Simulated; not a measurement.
# CuF2, rutile type: two electronic states of one cell

Aim: solve CuF2, rutile type (a borrowed structure type, volume estimated) from each of its saved states, at one geometry and mesh, and see which is lowest and how they differ.

All numbers below are computed with an electronic-structure code (DFT, r2SCAN, plane waves, PAW).

## Step 1: The structure

It takes space group P4_2/mnm (No. 136, tetragonal). Conventional cell: a = 4.696 Å, b = 4.696 Å, c = 3.087 Å, α = 90.00°, β = 90.00°, γ = 90.00°. Around Cu (site symmetry mmm) lie 6 F at 2.02 Å. F (site symmetry m2m) is surrounded by 3 Cu at 2.02 Å.

Coordinates:

```cif
data_structure
_symmetry_space_group_name_H-M 'P 1'
_symmetry_Int_Tables_number 1
_cell_length_a 4.6960
_cell_length_b 4.6960
_cell_length_c 3.0869
_cell_angle_alpha 90.000
_cell_angle_beta 90.000
_cell_angle_gamma 90.000
_cell_volume 68.07
loop_
_atom_site_label
_atom_site_type_symbol
_atom_site_fract_x
_atom_site_fract_y
_atom_site_fract_z
_atom_site_occupancy
Cu1 Cu 0.00000 0.00000 0.00000 1
Cu2 Cu 0.50000 0.50000 0.50000 1
F1 F 0.30400 0.30400 0.00000 1
F2 F 0.69600 0.69600 0.00000 1
F3 F 0.80400 0.19600 0.50000 1
F4 F 0.19600 0.80400 0.50000 1
```

The states: A, Cu1 up, Cu2 up (collinear spin); B, Cu1 up, Cu2 down (collinear spin). Each run reads its own saved solution as saved_state.

## Step 2: State A: the run

File input.yaml:

```yaml
crystal:
  lattice:
    - [4.69596551, 0.0, 0.0]
    - [0.0, 4.69596551, 0.0]
    - [0.0, 0.0, 3.0869008]
  atoms:
    - { symbol: Cu, position: [0.0, 0.0, 0.0], spin: 1.0 }
    - { symbol: Cu, position: [0.5, 0.5, 0.5], spin: 1.0 }
    - { symbol: F, position: [0.304, 0.304, 0.0] }
    - { symbol: F, position: [0.696, 0.696, 0.0] }
    - { symbol: F, position: [0.804, 0.196, 0.5] }
    - { symbol: F, position: [0.196, 0.804, 0.5] }
kpoints:
  mp_grid: { grid: [5, 5, 8], shift: [0, 0, 0] }
  band_path:
    path:
      - [0.0, 0.0, 0.0]
      - [0.0, 0.5, 0.0]
      - [0.5, 0.5, 0.0]
      - [0.0, 0.0, 0.0]
      - [0.0, 0.0, 0.5]
      - [0.0, 0.5, 0.5]
      - [0.5, 0.5, 0.5]
      - [0.0, 0.0, 0.5]
      - [0.0, 0.5, 0.0]
      - [0.0, 0.5, 0.5]
      - [0.5, 0.5, 0.0]
    npoints: 6
magnetization:
  spin_polarized: true
scf:
  occupations: { method: fermi_dirac }
  lower_state_search: "off"
  max_iter: 200
hamiltonian:
  pseudopotentials: { kind: paw }
  xc: r2scan
basis:
  ecutwfc: 500
  fft_grid_basis: typed
output:
  forces: true
  stress: true
  eigenvalues: true
  bader: true
  populations: true
  elf: true
  write_potential: true
  volumetric_format: npy
  dos:
    e_range: [-12, 8]
    de: 0.05
    projected: { site_lists: { Cu: [Cu], F: [F] } }
checkpoint:
  read: saved_state
```

## Step 4: State B: the run

input.yaml, as its differences from that of step 2:

```diff
@@ -7,3 +7,3 @@
     - { symbol: Cu, position: [0.0, 0.0, 0.0], spin: 1.0 }
-    - { symbol: Cu, position: [0.5, 0.5, 0.5], spin: 1.0 }
+    - { symbol: Cu, position: [0.5, 0.5, 0.5], spin: -1.0 }
     - { symbol: F, position: [0.304, 0.304, 0.0] }
@@ -14,16 +14,2 @@
   mp_grid: { grid: [5, 5, 8], shift: [0, 0, 0] }
-  band_path:
-    path:
-      - [0.0, 0.0, 0.0]
-      - [0.0, 0.5, 0.0]
-      - [0.5, 0.5, 0.0]
-      - [0.0, 0.0, 0.0]
-      - [0.0, 0.0, 0.5]
-      - [0.0, 0.5, 0.5]
-      - [0.5, 0.5, 0.5]
-      - [0.0, 0.0, 0.5]
-      - [0.0, 0.5, 0.0]
-      - [0.0, 0.5, 0.5]
-      - [0.5, 0.5, 0.0]
-    npoints: 6
 magnetization:
```

(Steps that only read results are left out.)

Q: Predict the outcome of this session. Wanted: for each run, free energy; largest site moment; size of the net moment; gap; pressure; largest force.

**Answer**, as computed:

```
state  free energy (meV/atom)  largest site moment (μB)  size of the net moment (μB/cell)    gap (eV)  pressure (GPa)  largest force (eV/Å)  SCF cycles
    A                     0.0                      0.77                              2.00  half-metal            -1.5                  0.05          12
    B                    30.2                      0.73                              0.00       metal            -1.1                  0.89          16
```

What this shows: State A wins by 30.2 meV per atom over B. They differ in kind: A is a half-metal, B is a metal. Every run converged, so convergence alone does not show that a state is the lowest.

Keep in mind: a 3d oxide or halide that comes out metallic without a U or exact exchange, which may be an insulator in nature.

Time and hardware: of two timed runs behind this (inputs of 6 atoms), the shorter took 94 s of wall time and the longer 1.9 min, on one thread (processor not recorded). The program was a development build.
